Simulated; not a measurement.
# A free layer of LaBrCl, part 2 of 4

Aim: for LaBrCl, strain the sheet in its plane.

DFT PBE+D3(BJ), scalar-relativistic, plane waves, PAW.

### Step 3. Biaxial strain: -2 %

The input, input.yaml:

```yaml
crystal:
  lattice:
    - [3.9109754695, 0.0, 0.0]
    - [-1.9554877347, 3.3870041102, 0.0]
    - [0.0, 0.0, 32.0]
  atoms:
    - { symbol: La, position: [0.0, 0.0, 0.5020780044] }
    - { symbol: Cl, position: [0.3333333333, 0.6666666667, 0.5569687556] }
    - { symbol: Br, position: [0.6666666667, 0.3333333333, 0.44095324] }
  periodic: [true, true, false]
basis:
  ecutwfc: 420
kpoints:
  mp_grid: { grid: [12, 12, 1] }
  band_path:
    path:
      - [0, 0, 0]
      - [0.5, 0, 0]
      - [0.3333333333333, 0.3333333333333, 0]
      - [0, 0, 0]
    npoints: 8
hamiltonian:
  xc: pbe
  dispersion: d3bj
scf:
  occupations: { method: gaussian, width: 0.1 }
output:
  forces: true
  stress: true
  eigenvalues: true
  write_density: true
  write_potential: true
  elf: true
  volumetric_format: npy
relax:
  adjacent_minimum: "off"
  f_tol: 0.01
  max_steps: 40
```

Launch:

```sh
> dft run input.yaml --threads 4 --pin off --max-ram 10240MiB --backend cpu --events-out ev --progress --plain --runs-dir out
```

Output:

```text
Warning: output.stress: scf.convergence.dr2_threshold = 1e-7 eV (the SCF's general default) is looser than the 3e-10 eV advised for a printed stress (1e-10 eV for each atom of the cell: 3). What an SCF threshold leaves in a stress goes as its square root, and in the free energy as the threshold itself, and one threshold admits the most on a small cell: of the crystals measured, under no hybrid functional and no lock of the moments, on runs that ended without the residual-converged pass, on stresses that held no estimate of that error, the worst erred by over 100 MPa in a component at 1e-7 eV an atom and by under 5 at 1e-10. Every solve of this run answers to scf.convergence.dr2_threshold, and the tensor of one is reported: a single SCF on the reported geometry and on this run's grids (its basis.xc_grid and basis.ecutrho_ratio typed), with scf.convergence.dr2_threshold at 3e-10 eV or tighter, prints it and tightens no other solve. Else set scf.convergence.dr2_threshold to 3e-10 eV or tighter. The threshold is an SCF's pass mark: one that does not reach it within its budget of iterations ends unconverged, or closes short of it on a stop that the run arms, and scf.convergence.dr2_threshold's page says what that costs each kind of run
Warning: RAYON_NUM_THREADS=4 ignored (pool sized by the plan → 4); use --threads N
Engine: dft, aarch64-unknown-linux-gnu
Pseudopotentials: kind: paw
Pseudopotential: La, paw, valence charge 11, recommended cutoff 420 eV (normal), La.paw
Pseudopotential: Cl, paw, valence charge 7, recommended cutoff 420 eV (normal), Cl.paw
Pseudopotential: Br, paw, valence charge 7, recommended cutoff 420 eV (normal), Br.paw
Functional definition: PBE
  parameter kappa = 0.804
  parameter beta = 0.06672455060314922
  exchange = pbe_x(kappa = kappa, mu = beta*pi^2/3)
  correlation = pbe_c(beta = beta)
Crystal: 3 atoms, lattice volume = 423.888 Å³
Basis set: ecut = 420 eV, 8411 PW (Γ), exchange–correlation on 54×54×432 points (8 copies of the dense FFT grid, shifted against one another)
Bands: 17, of which v1, the nominal top of the filled ones, is band 13 counted from 1 (12 counted from 0)
Symmetry: 6 space group operations
Space group: P3m1 (ITA 156), of the structure as read, at distance tolerance 7.5e-5 Å
k-points: 19 of 144 (time reversal used)
Non-local potential: La, projectors of the file, l = 0: 3, l = 1: 2, l = 2: 2, l = 3: 3
Non-local potential: Cl, projectors of the file, l = 0: 2, l = 1: 2, l = 2: 2
Non-local potential: Br, projectors of the file, l = 0: 2, l = 1: 2, l = 2: 2
PAW form: soft (Blöchl's): semilocal exchange-correlation on the pseudo side does not see the compensation charge
PAW one-centre angular grid: La, 590 points (default); XC on 64 Gauss nodes
PAW one-centre angular grid: Cl, 110 points (default); XC on 64 Gauss nodes
PAW one-centre angular grid: Br, 110 points (default); XC on 64 Gauss nodes
Initial density: superposition of atomic densities (neutral atoms: chi_scale 0, normalization atom), corrected by the library's trained network
Initial wavefunctions: pseudopotential atomic-orbital guess
Functional: x = pbe(κ = 0.804, μ = 0.2195149727645171), c = pbe(β = 0.06672455060314922)
SCF iter   1: F=—  HF=-10119.037021 eV  |F-HF|=—  |Δ(HF+E_count)|=         —  Δρ=1.60e-3  dr2=2.71e-2  ethr=1.77e-3  ⟨swp⟩=9.7  Hψ=2388  notcnv=0
preconditioner: auto → LDOS  [insulator: Δε(μ)=0.106 eV  Ē_g=5.672 eV  σ=0.100 eV  W_gap=0.54  n_scr=16 (ndim 8)  ℏωp=6.5 eV  f_vac=0.767  D(μ)=2.15/eV (n_scr^D=8)  ε∞_Penn≈2.3  β→1.0]
SCF iter   2: F=—  HF=-10119.036623 eV  |F-HF|=—  |Δ(HF+E_count)|=   3.98e-4  Δρ=8.87e-4  dr2=5.68e-3  ethr=1.08e-4  ⟨swp⟩=3.4  Hψ=850  notcnv=0
SCF iter   3: F=—  HF=-10119.036142 eV  |F-HF|=—  |Δ(HF+E_count)|=   4.81e-4  Δρ=3.81e-4  dr2=1.35e-3  ethr=2.27e-5  ⟨swp⟩=2.4  Hψ=554  notcnv=0
SCF iter   4: F=—  HF=-10119.036140 eV  |F-HF|=—  |Δ(HF+E_count)|=   1.55e-6  Δρ=1.28e-4  dr2=1.94e-4  ethr=5.39e-6  ⟨swp⟩=3.5  Hψ=647  notcnv=0
SCF iter   5: F=—  HF=-10119.036157 eV  |F-HF|=—  |Δ(HF+E_count)|=   1.64e-5  Δρ=3.61e-5  dr2=9.44e-6  ethr=7.77e-7  ⟨swp⟩=2.9  Hψ=601  notcnv=0
SCF iter   6: F=-10119.036160 eV  HF=-10119.036160 eV  |F-HF|=2.05e-7  |Δ(HF+E_count)|=   3.11e-6  Δρ=8.14e-6  dr2=5.74e-7  ethr=1.00e-8  ⟨swp⟩=25.2  Hψ=4910  notcnv=0
SCF 1 converged in 6 iterations: F = -10119.036160 eV  dr2 = 5.74e-7
  Residual-converged pass: ⟨swp⟩=1.1  Hψ=401  notcnv=0  max |occ|·‖R‖ = 7.1e-9 eV (tolerance 1.0e-8 eV)  dr2=5.74e-7  dr2_onsite=6.38e-9  max |Δocc| = 1.7e-10
relax step   1: F+E_penalty+E_count = -10119.03616012 eV  Δ(F+E_penalty+E_count) = +0.000e0 eV  max|allowed force component| = 2.580e-1 eV/Å  Δτ_max = 0.0000 Å  (6 SCF iters, dr2 threshold 2.50e-6 eV, accepted)
Initial density: handed on by an earlier stage of this run
Initial wavefunctions: those handed on with the density
iter 1 solved again at ethr=1.58e-4 eV; its pass at ethr=3.10e-3 eV (dr2=3.95e-2 eV) is discarded
SCF iter   1: F=—  HF=-10119.049341 eV  |F-HF|=—  |Δ(HF+E_count)|=         —  Δρ=1.50e-3  dr2=4.03e-2  ethr=1.58e-4  ⟨swp⟩=1.9  Hψ=1275  notcnv=0  defer=1
preconditioner: auto → LDOS  [insulator: Δε(μ)=0.122 eV  Ē_g=5.533 eV  σ=0.100 eV  W_gap=0.61  n_scr=16 (ndim 8)  ℏωp=6.5 eV  f_vac=0.761  D(μ)=2.06/eV (n_scr^D=8)  ε∞_Penn≈2.4  β→1.0]
SCF iter   2: F=—  HF=-10119.040635 eV  |F-HF|=—  |Δ(HF+E_count)|=   8.71e-3  Δρ=9.66e-4  dr2=7.47e-3  ethr=1.58e-4  ⟨swp⟩=3.3  Hψ=740  notcnv=0  defer=1
SCF iter   3: F=—  HF=-10119.040056 eV  |F-HF|=—  |Δ(HF+E_count)|=   5.79e-4  Δρ=2.72e-4  dr2=8.46e-4  ethr=2.99e-5  ⟨swp⟩=2.3  Hψ=553  notcnv=0  defer=1
SCF iter   4: F=—  HF=-10119.040081 eV  |F-HF|=—  |Δ(HF+E_count)|=   2.44e-5  Δρ=9.45e-5  dr2=7.21e-5  ethr=3.38e-6  ⟨swp⟩=2.8  Hψ=575  notcnv=0  defer=1
SCF iter   5: F=—  HF=-10119.040087 eV  |F-HF|=—  |Δ(HF+E_count)|=   6.54e-6  Δρ=2.97e-5  dr2=4.24e-6  ethr=2.88e-7  ⟨swp⟩=3.1  Hψ=666  notcnv=0  defer=1
SCF iter   6: F=-10119.040092 eV  HF=-10119.040092 eV  |F-HF|=4.89e-7  |Δ(HF+E_count)|=   4.53e-6  Δρ=7.77e-6  dr2=2.64e-7  ethr=1.66e-8  ⟨swp⟩=23.1  Hψ=4877  notcnv=0
SCF 2 converged in 6 iterations: F = -10119.040092 eV  dr2 = 2.64e-7
  Residual-converged pass: ⟨swp⟩=1.1  Hψ=400  notcnv=0  max |occ|·‖R‖ = 6.9e-9 eV (tolerance 1.0e-8 eV)  dr2=2.64e-7  dr2_onsite=4.40e-9  max |Δocc| = 1.9e-11
relax step   2: F+E_penalty+E_count = -10119.04009231 eV  Δ(F+E_penalty+E_count) = -3.932e-3 eV  max|allowed force component| = 2.090e-1 eV/Å  Δτ_max = 0.0744 Å  (6 SCF iters, dr2 threshold 4.16e-6 eV, accepted)
SCF iter   1: F=—  HF=-10119.047680 eV  |F-HF|=—  |Δ(HF+E_count)|=         —  Δρ=6.50e-4  dr2=7.38e-3  ethr=2.90e-4  ⟨swp⟩=2.3  Hψ=822  notcnv=0
preconditioner: auto → LDOS  [insulator: Δε(μ)=0.104 eV  Ē_g=5.387 eV  σ=0.100 eV  W_gap=0.53  n_scr=16 (ndim 8)  ℏωp=6.5 eV  f_vac=0.764  D(μ)=2.21/eV (n_scr^D=8)  ε∞_Penn≈2.5  β→1.0]
SCF iter   2: F=—  HF=-10119.046064 eV  |F-HF|=—  |Δ(HF+E_count)|=   1.62e-3  Δρ=4.08e-4  dr2=1.18e-3  ethr=2.95e-5  ⟨swp⟩=3.1  Hψ=700  notcnv=0  defer=1
SCF iter   3: F=—  HF=-10119.046117 eV  |F-HF|=—  |Δ(HF+E_count)|=   5.28e-5  Δρ=1.30e-4  dr2=1.68e-4  ethr=4.73e-6  ⟨swp⟩=3.4  Hψ=643  notcnv=0  defer=1
SCF iter   4: F=—  HF=-10119.046103 eV  |F-HF|=—  |Δ(HF+E_count)|=   1.39e-5  Δρ=4.20e-5  dr2=1.69e-5  ethr=6.74e-7  ⟨swp⟩=2.9  Hψ=563  notcnv=0  defer=1
iter 5 did not close the SCF: its close was put off until two iterations running show no level that it waits for move by more than its bar (scf_convergence_deferred on its scf_iter line)
SCF iter   5: F=-10119.046105 eV  HF=-10119.046104 eV  |F-HF|=9.43e-7  |Δ(HF+E_count)|=   1.69e-6  Δρ=1.32e-5  dr2=8.65e-7  ethr=1.09e-8  ⟨swp⟩=23.9  Hψ=4947  notcnv=0
SCF iter   6: F=-10119.046106 eV  HF=-10119.046105 eV  |F-HF|=1.49e-7  |Δ(HF+E_count)|=   1.05e-6  Δρ=3.55e-6  dr2=6.17e-8  ethr=3.46e-9  ⟨swp⟩=12.1  Hψ=3169  notcnv=0
SCF 3 converged in 6 iterations: F = -10119.046106 eV  dr2 = 6.17e-8
relax step   3: F+E_penalty+E_count = -10119.04610552 eV  Δ(F+E_penalty+E_count) = -6.013e-3 eV  max|allowed force component| = 9.981e-3 eV/Å  Δτ_max = 0.0319 Å  (6 SCF iters, dr2 threshold 2.73e-6 eV, accepted)
iter 1 solved again at ethr=2.49e-10 eV; its pass at ethr=3.10e-3 eV (dr2=6.22e-8 eV) is discarded
SCF iter   1: F=—  HF=-10119.046116 eV  |F-HF|=—  |Δ(HF+E_count)|=         —  Δρ=3.57e-6  dr2=6.19e-8  ethr=2.49e-10  ⟨swp⟩=1.0  Hψ=1102  notcnv=0
preconditioner: auto → LDOS  [insulator: Δε(μ)=0.107 eV  Ē_g=5.460 eV  σ=0.100 eV  W_gap=0.55  n_scr=16 (ndim 8)  ℏωp=6.5 eV  f_vac=0.764  D(μ)=2.17/eV (n_scr^D=8)  ε∞_Penn≈2.4  β→1.0]
SCF iter   2: F=-10119.046106 eV  HF=-10119.046106 eV  |F-HF|=1.33e-8  |Δ(HF+E_count)|=   1.04e-5  Δρ=2.21e-6  dr2=3.19e-8  ethr=2.48e-10  ⟨swp⟩=16.2  Hψ=3403  notcnv=0
SCF 4 converged in 2 iterations: F = -10119.046106 eV  dr2 = 3.19e-8
relax step   4: F+E_penalty+E_count = -10119.04610553 eV  Δ(F+E_penalty+E_count) = -9.079e-9 eV  max|allowed force component| = 1.002e-2 eV/Å  Δτ_max = 0.0000 Å  (2 SCF iters, accepted)
SCF iter   1: F=—  HF=-10119.046050 eV  |F-HF|=—  |Δ(HF+E_count)|=         —  Δρ=2.72e-5  dr2=1.38e-5  ethr=4.98e-7  ⟨swp⟩=2.7  Hψ=752  notcnv=0
preconditioner: auto → LDOS  [insulator: Δε(μ)=0.107 eV  Ē_g=5.461 eV  σ=0.100 eV  W_gap=0.54  n_scr=16 (ndim 8)  ℏωp=6.5 eV  f_vac=0.764  D(μ)=2.17/eV (n_scr^D=8)  ε∞_Penn≈2.4  β→1.0]
SCF iter   2: F=—  HF=-10119.046114 eV  |F-HF|=—  |Δ(HF+E_count)|=   6.37e-5  Δρ=1.84e-5  dr2=2.26e-6  ethr=5.51e-8  ⟨swp⟩=3.2  Hψ=713  notcnv=0
SCF iter   3: F=—  HF=-10119.046115 eV  |F-HF|=—  |Δ(HF+E_count)|=   1.16e-6  Δρ=6.29e-6  dr2=3.70e-7  ethr=9.05e-9  ⟨swp⟩=3.0  Hψ=589  notcnv=0
SCF iter   4: F=-10119.046115 eV  HF=-10119.046115 eV  |F-HF|=1.59e-9  |Δ(HF+E_count)|=   6.95e-8  Δρ=2.02e-6  dr2=4.52e-8  ethr=4.00e-10  ⟨swp⟩=17.1  Hψ=3652  notcnv=0
SCF 5 converged in 4 iterations: F = -10119.046115 eV  dr2 = 4.52e-8
relax step   5: F+E_penalty+E_count = -10119.04611525 eV  Δ(F+E_penalty+E_count) = -9.722e-6 eV  max|allowed force component| = 4.002e-4 eV/Å  Δτ_max = 0.0014 Å  (4 SCF iters, accepted)
NSCF: frozen V_eff on 25 k-points
WARN: The output density's exchange-correlation potential varies sharply where the density is thin. Do not read a vacuum level from v_tot or v_xc, or from such a field of the output density. On a cell that repeats whose density bears no net charge and no dipole along the vacuum's axis use v_es (v_loc + v_h of the components); under efield.dipole_correction with no amplitude use v_es + v_field, which holds any external_charges[].barrier, or the levels of the report's work_function block, which leave it out; under a non-zero efield.amplitude the vacuum is tilted and has no level; on a cell that repeats and bears such a dipole with no correction it is tilted too, and efield.dipole_correction with no amplitude gives each side of its ramp a level where efield: is served; in a cell that repeats whose density bears a net charge (total_charge, or a fill off its count) it is curved and has none; of a slab under crystal.periodic whose density bears no net charge use v_es, which has a level on each side, short of where the two are joined; of another it falls or rises all the way out and has none; of a slab beside external_charges read slab_vacuum_level instead, which it has where they leave it neutral. The grid or the basis barely resolves most such structure, and the values can differ between equally converged runs; as a rule a tighter scf.convergence.dr2_threshold does not remove it. Where the density itself ripples (under the LDA too) a higher basis.ecutwfc lessens it. The files hold the spikes' plane waves up to the density's cutoff. Files: v_tot_of_output_density and the like, and their columns of v_z.tsv (output.write_potential); v_xc_of_output_density and the like, and their columns of v_comp_z.tsv (output.write_potential_components). Measured: with its Gaussian average of σ = 0.25 Å subtracted twice, the exchange-correlation potential is over 0.1 eV at 1 of the grid points where the equally averaged density (valence and model cores) is under 1e-3 e/Å³, and 0.101 eV at the most among them, at an averaged density of 8.3e-4 e/Å³. The input density's (outcome.potential() and, of a run that writes arrays, v_tot and v_xc) is over 0.1 eV, so measured, at 4 points of its own thin density, 0.113 eV at the most. See output.write_potential in the manual, Limitations
SCF converged after 4 iterations
Free energy (F): -10119.046115 eV
Harris-Foulkes:  -10119.046115 eV  (|F-HF|=1.59e-9)
Internal energy: -10119.035273 eV  (E = F + TS)
E sigma→0 (E₀):  -10119.040694 eV
Entropy (-TS):   -0.010843 eV (-3.614 meV/atom)
Fermi energy:    -4.175880 eV
--- Per-component energies (eV) ---
  E_band       = -396.956739
  E_kinetic    = 488.211658
  E_local      = -27429.090345  (includes V_loc(G=0)·N_el)
  E_nonlocal   = 194.870594
  E_hartree    = 13397.783690
  E_xc         = -511.513214
  E_vxc        = -373.916280  (∫ρ·V_xc dr)
  E_paw        = -8322.872335  (= ΣΔE_a)
  E_vpaw       = -72.594071  (= ΣTr[D̂ρ^β])
  E_aug_tail   = 0.000089  (compensation charges beyond the density's cutoff)
  E_ewald      = 12064.174337
  E_disp       = -0.599747  (pairwise vdW)
  E_smearing   = -0.010843  (= −TS)
  E_closure    = -0.000000  (closes the sum)
  Σ components = -10119.046115   (vs F -10119.046115, Δ=0.00e0)
--- Forces (eV/Å), atoms counted from 1 ---
  atom   1  La     0.00000000    -0.00000000    -0.00041568
  atom   2  Cl     0.00000000    -0.00000000     0.00030730
  atom   3  Br     0.00000000     0.00000000     0.00006185
  max |Σ_I F_I| component: 4.65e-5 eV/Å
--- 2D stress c σ (N/m, compression-positive) ---
        0.736952       0.000000       0.000000
        0.000000       0.736952       0.000000
        0.000000       0.000000       0.000000
  P = ½ c Tr σ = 0.7370 N/m
--- Band table (eV; the first three rows and the last of 19) ---
  k-point 0: bands = ["-37.6243", "-22.4253", "-21.0200", "-21.0200", "-20.7601", "-19.4485", "-9.8375", "-8.9004", "-8.9004", "-8.6676", "-7.7186", "-7.7186", "-3.9202", "-3.2436", "-2.8072", "-2.8072", "-2.7964"]
  k-point 1: bands = ["-37.6182", "-22.3874", "-21.2588", "-21.0340", "-20.5526", "-19.4889", "-9.7635", "-9.0961", "-8.9027", "-8.5525", "-7.8594", "-7.7473", "-3.8780", "-3.4094", "-2.9064", "-2.8521", "-2.7698"]
  k-point 2: bands = ["-37.6015", "-22.2827", "-21.5870", "-21.0720", "-20.3105", "-19.5978", "-9.6086", "-9.3137", "-8.9167", "-8.6102", "-8.1109", "-7.8172", "-3.9063", "-3.5809", "-2.9847", "-2.8684", "-2.7566"]
  k-point 18: bands = ["-37.5200", "-22.1859", "-21.9424", "-21.3211", "-20.1297", "-19.8593", "-9.7051", "-9.4257", "-9.3881", "-8.9043", "-8.5135", "-8.5033", "-3.4955", "-3.4182", "-3.1994", "-2.7864", "-2.7680"]
--- Relaxed structure (5 steps of the walk, 5 accepted, 0 SCFs on fresh bases) ---
  F+E_penalty+E_count = -10119.04611525 eV   max|allowed force component| = 4.002e-4 eV/Å
  cell:  # Å, volume = 423.8877 Å³
    - [3.9109754695203387, -2.8867468114620038e-11, 0.0]
    - [-1.9554877347351693, 3.38700411019682, 0.0]
    - [0.0, 0.0, 32.0]
  atoms:
    - { symbol: La, position: [1.8374345792720072e-34, -2.1797232047062232e-34, 0.5020350415490274] }
    - { symbol: Cl, position: [0.33333333333333337, 0.6666666666666667, 0.558253622778191] }
    - { symbol: Br, position: [0.6666666666666667, 0.3333333333333333, 0.43971133567278164] }
```

Wall time 24 s (4 threads of Arm Neoverse V1, shared host); peak memory 0.71 GiB.

Step by step:

| step | energy from step 1 (eV/cell) | largest force component (eV/Å) |
| --- | --- | --- |
| 1 | 0.0000 | 0.2580 |
| 2 | -0.0039 | 0.2090 |
| 3 | -0.0099 | 0.0100 |
| 4 | -0.0099 | 0.0100 |
| 5 | -0.0100 | 0.0004 |

Step 1 is the start.

This gives work function 4.22 eV (top face), 4.13 eV (bottom face).

Plane-averaged electrostatic potential energy of an electron across the slab, counted from the Fermi level:

(z (Å), V (eV)): (8.30, 4.13), (8.59, 4.13), (8.89, 4.13), (9.19, 4.13), (9.48, 4.13), (9.78, 4.13), (10.07, 4.13), (10.37, 4.13), (10.67, 4.13), (11.26, 4.13), (11.56, 4.12), (11.85, 4.10), (12.15, 4.05), (12.44, 3.91), (12.74, 3.54), (13.04, 2.64), (13.33, -0.05), (13.63, -5.24), (13.93, -8.82), (14.22, -9.25), (14.52, -6.74), (14.81, -3.31), (15.11, -3.76), (15.41, -7.79), (15.70, -11.23), (16.30, -11.84), (16.59, -9.68), (16.89, -5.54), (17.19, -3.89), (17.48, -5.25), (17.78, -6.05), (18.07, -4.86), (18.37, -1.68), (18.67, 1.84), (18.96, 3.38), (19.26, 3.91), (19.56, 4.11), (19.85, 4.18), (20.15, 4.20), (20.44, 4.21), (20.74, 4.22), (21.33, 4.22), (21.63, 4.22), (21.93, 4.22), (22.22, 4.22), (22.52, 4.22), (22.81, 4.22), (23.11, 4.22), (23.41, 4.22), (23.70, 4.22)

From bands.tsv, the levels nearest the Fermi level at the path's corners, in eV from the Fermi level:

| point | band 9 | band 10 | band 11 | band 12 | band 13 | band 14 | band 15 | band 16 |
| --- | --- | --- | --- | --- | --- | --- | --- | --- |
| Γ | -4.72 | -4.49 | -3.54 | -3.54 | 0.26 | 0.93 | 1.37 | 1.37 |
| M | -4.89 | -4.89 | -4.21 | -3.83 | -0.60 | 1.11 | 1.16 | 1.28 |
| K | -5.21 | -4.73 | -4.34 | -4.33 | 0.68 | 0.76 | 0.98 | 1.39 |
| Γ | -4.72 | -4.49 | -3.54 | -3.54 | 0.26 | 0.93 | 1.37 | 1.37 |

Density in a lattice plane of the grid's cell (edges 3.91 and 32.00 Å, at 0.333 of the third edge), which holds Br.

Ten even steps from ' ' (0.00 e/Å³) to '@' (1.11 e/Å³):
```
            
            
            
            
            
            
            
            
..--..      
::==::      
..  ::@@++@@
      ......
            
            
            
            
            
            
            
            
```
Columns run along the first of these edges and rows up along the second, over one cell in 6 and 20 even steps from the bottom left corner. Atoms in the plane (fractional): Br at (0.67, 0.44).

ELF in the same plane.

Ten even steps from '0' (0.00) to '9' (0.83):
```
000000
000000
000000
000000
000000
000000
000000
232000
686101
473121
707909
303898
000000
000000
000000
000000
000000
000000
000000
000000
```
Columns run along the first of these edges and rows up along the second, over one cell in 6 and 20 even steps from the bottom left corner. Atoms in the plane (fractional): Br at (0.67, 0.44).

Both are smooth fields of the valence electrons: close to the nuclei they are not physical.

Maxima of ELF outside the ion cores: 0.90 in the shell around Br, 0.9 Å from Br; 0.89 in the shell around Cl, 0.8 Å from Cl.

### Step 4. Changed: ecutwfc 22.0 Ry, basis.precision f64, eigensolver.kind davidson

The input, input.yaml:

```yaml
crystal:
  lattice:
    - [3.9109754695, 0.0, 0.0]
    - [-1.9554877347, 3.3870041102, 0.0]
    - [0.0, 0.0, 32.0]
  atoms:
    - { symbol: La, position: [0.0, 0.0, 0.5020780044] }
    - { symbol: Cl, position: [0.3333333333, 0.6666666667, 0.5569687556] }
    - { symbol: Br, position: [0.6666666667, 0.3333333333, 0.44095324] }
  periodic: [true, true, false]
basis:
  ecutwfc: "22.0 Ry"
  precision: f64
kpoints:
  mp_grid: { grid: [12, 12, 1] }
hamiltonian:
  xc: pbe
  dispersion: d3bj
scf:
  occupations: { method: gaussian, width: 0.1 }
  eigensolver: { kind: davidson }
output:
  forces: true
  eigenvalues: true
  stress: true
relax:
  adjacent_minimum: "off"
  f_tol: 0.01
  max_steps: 40
```

Launch:

```sh
> dft run input.yaml --threads 4 --pin off --max-ram 10240MiB --backend cpu --events-out ev --progress --plain --runs-dir out
```

Output, shortened:

```text
Warning: basis.ecutwfc = 299.325248705868 eV is below the records' recommended 420 eV, and the density's cutoff is lower with it unless basis.ecutrho_ratio is high enough to keep the records' density cutoff: compare with a run at a higher cutoff
Warning: output.stress: scf.convergence.dr2_threshold = 1e-7 eV (the SCF's general default) is looser than the 3e-10 eV advised for a printed stress (1e-10 eV for each atom of the cell: 3). What an SCF threshold leaves in a stress goes as its square root, and in the free energy as the [...]
Warning: RAYON_NUM_THREADS=4 ignored (pool sized by the plan → 4); use --threads N
[...]
[... 1 set-up line as earlier in the session ...]
[...]
  k-point 0: bands = ["-37.6435", "-22.4301", "-21.0333", "-21.0333", "-20.7594", "-19.4542", "-9.8383", "-8.8974", "-8.8974", "-8.6708", "-7.7232", "-7.7232", "-3.9314", "-3.2430", "-2.8107", "-2.8107", "-2.8000"]
[...]
--- Relaxed structure (4 steps of the walk, 4 accepted, 0 SCFs on fresh bases) ---
  F+E_penalty+E_count = -10118.97374137 eV   max|allowed force component| = 9.290e-3 eV/Å
  cell:  # Å, volume = 423.8877 Å³
    - [3.9109754695203387, -2.8867468114620038e-11, 0.0]
    - [-1.9554877347351693, 3.38700411019682, 0.0]
    - [0.0, 0.0, 32.0]
  atoms:
    - { symbol: La, position: [9.103639454170507e-35, -2.33767416157803e-34, 0.5020193929673574] }
    - { symbol: Cl, position: [0.33333333333333337, 0.6666666666666667, 0.5583025570495131] }
    - { symbol: Br, position: [0.6666666666666667, 0.3333333333333333, 0.4396780499831296] }
```

Run time: 12 s. Hardware: 4 threads of Arm Neoverse V1, shared host; peak memory 0.52 GiB.

| run | ending | energy change | gap (eV) | force (eV/Å) | cycles | time |
| --- | --- | --- | --- | --- | --- | --- |
| step 3 | converged | 0 | 0.00 | 0.00 | - | 24 s |
| variant | converged | +24.1 meV/atom | 0.00 | 0.01 | - | 12 s |

Changing the cutoff, arithmetic precision and solver moves the energy by +24.1 meV/atom. The lower cutoff gives the higher energy: the smaller basis describes the state less well. The log warns that the cutoff is under what these potentials recommend, so the shift is basis error. The variant is not converged in its settings.

[end of part 2 of 4]
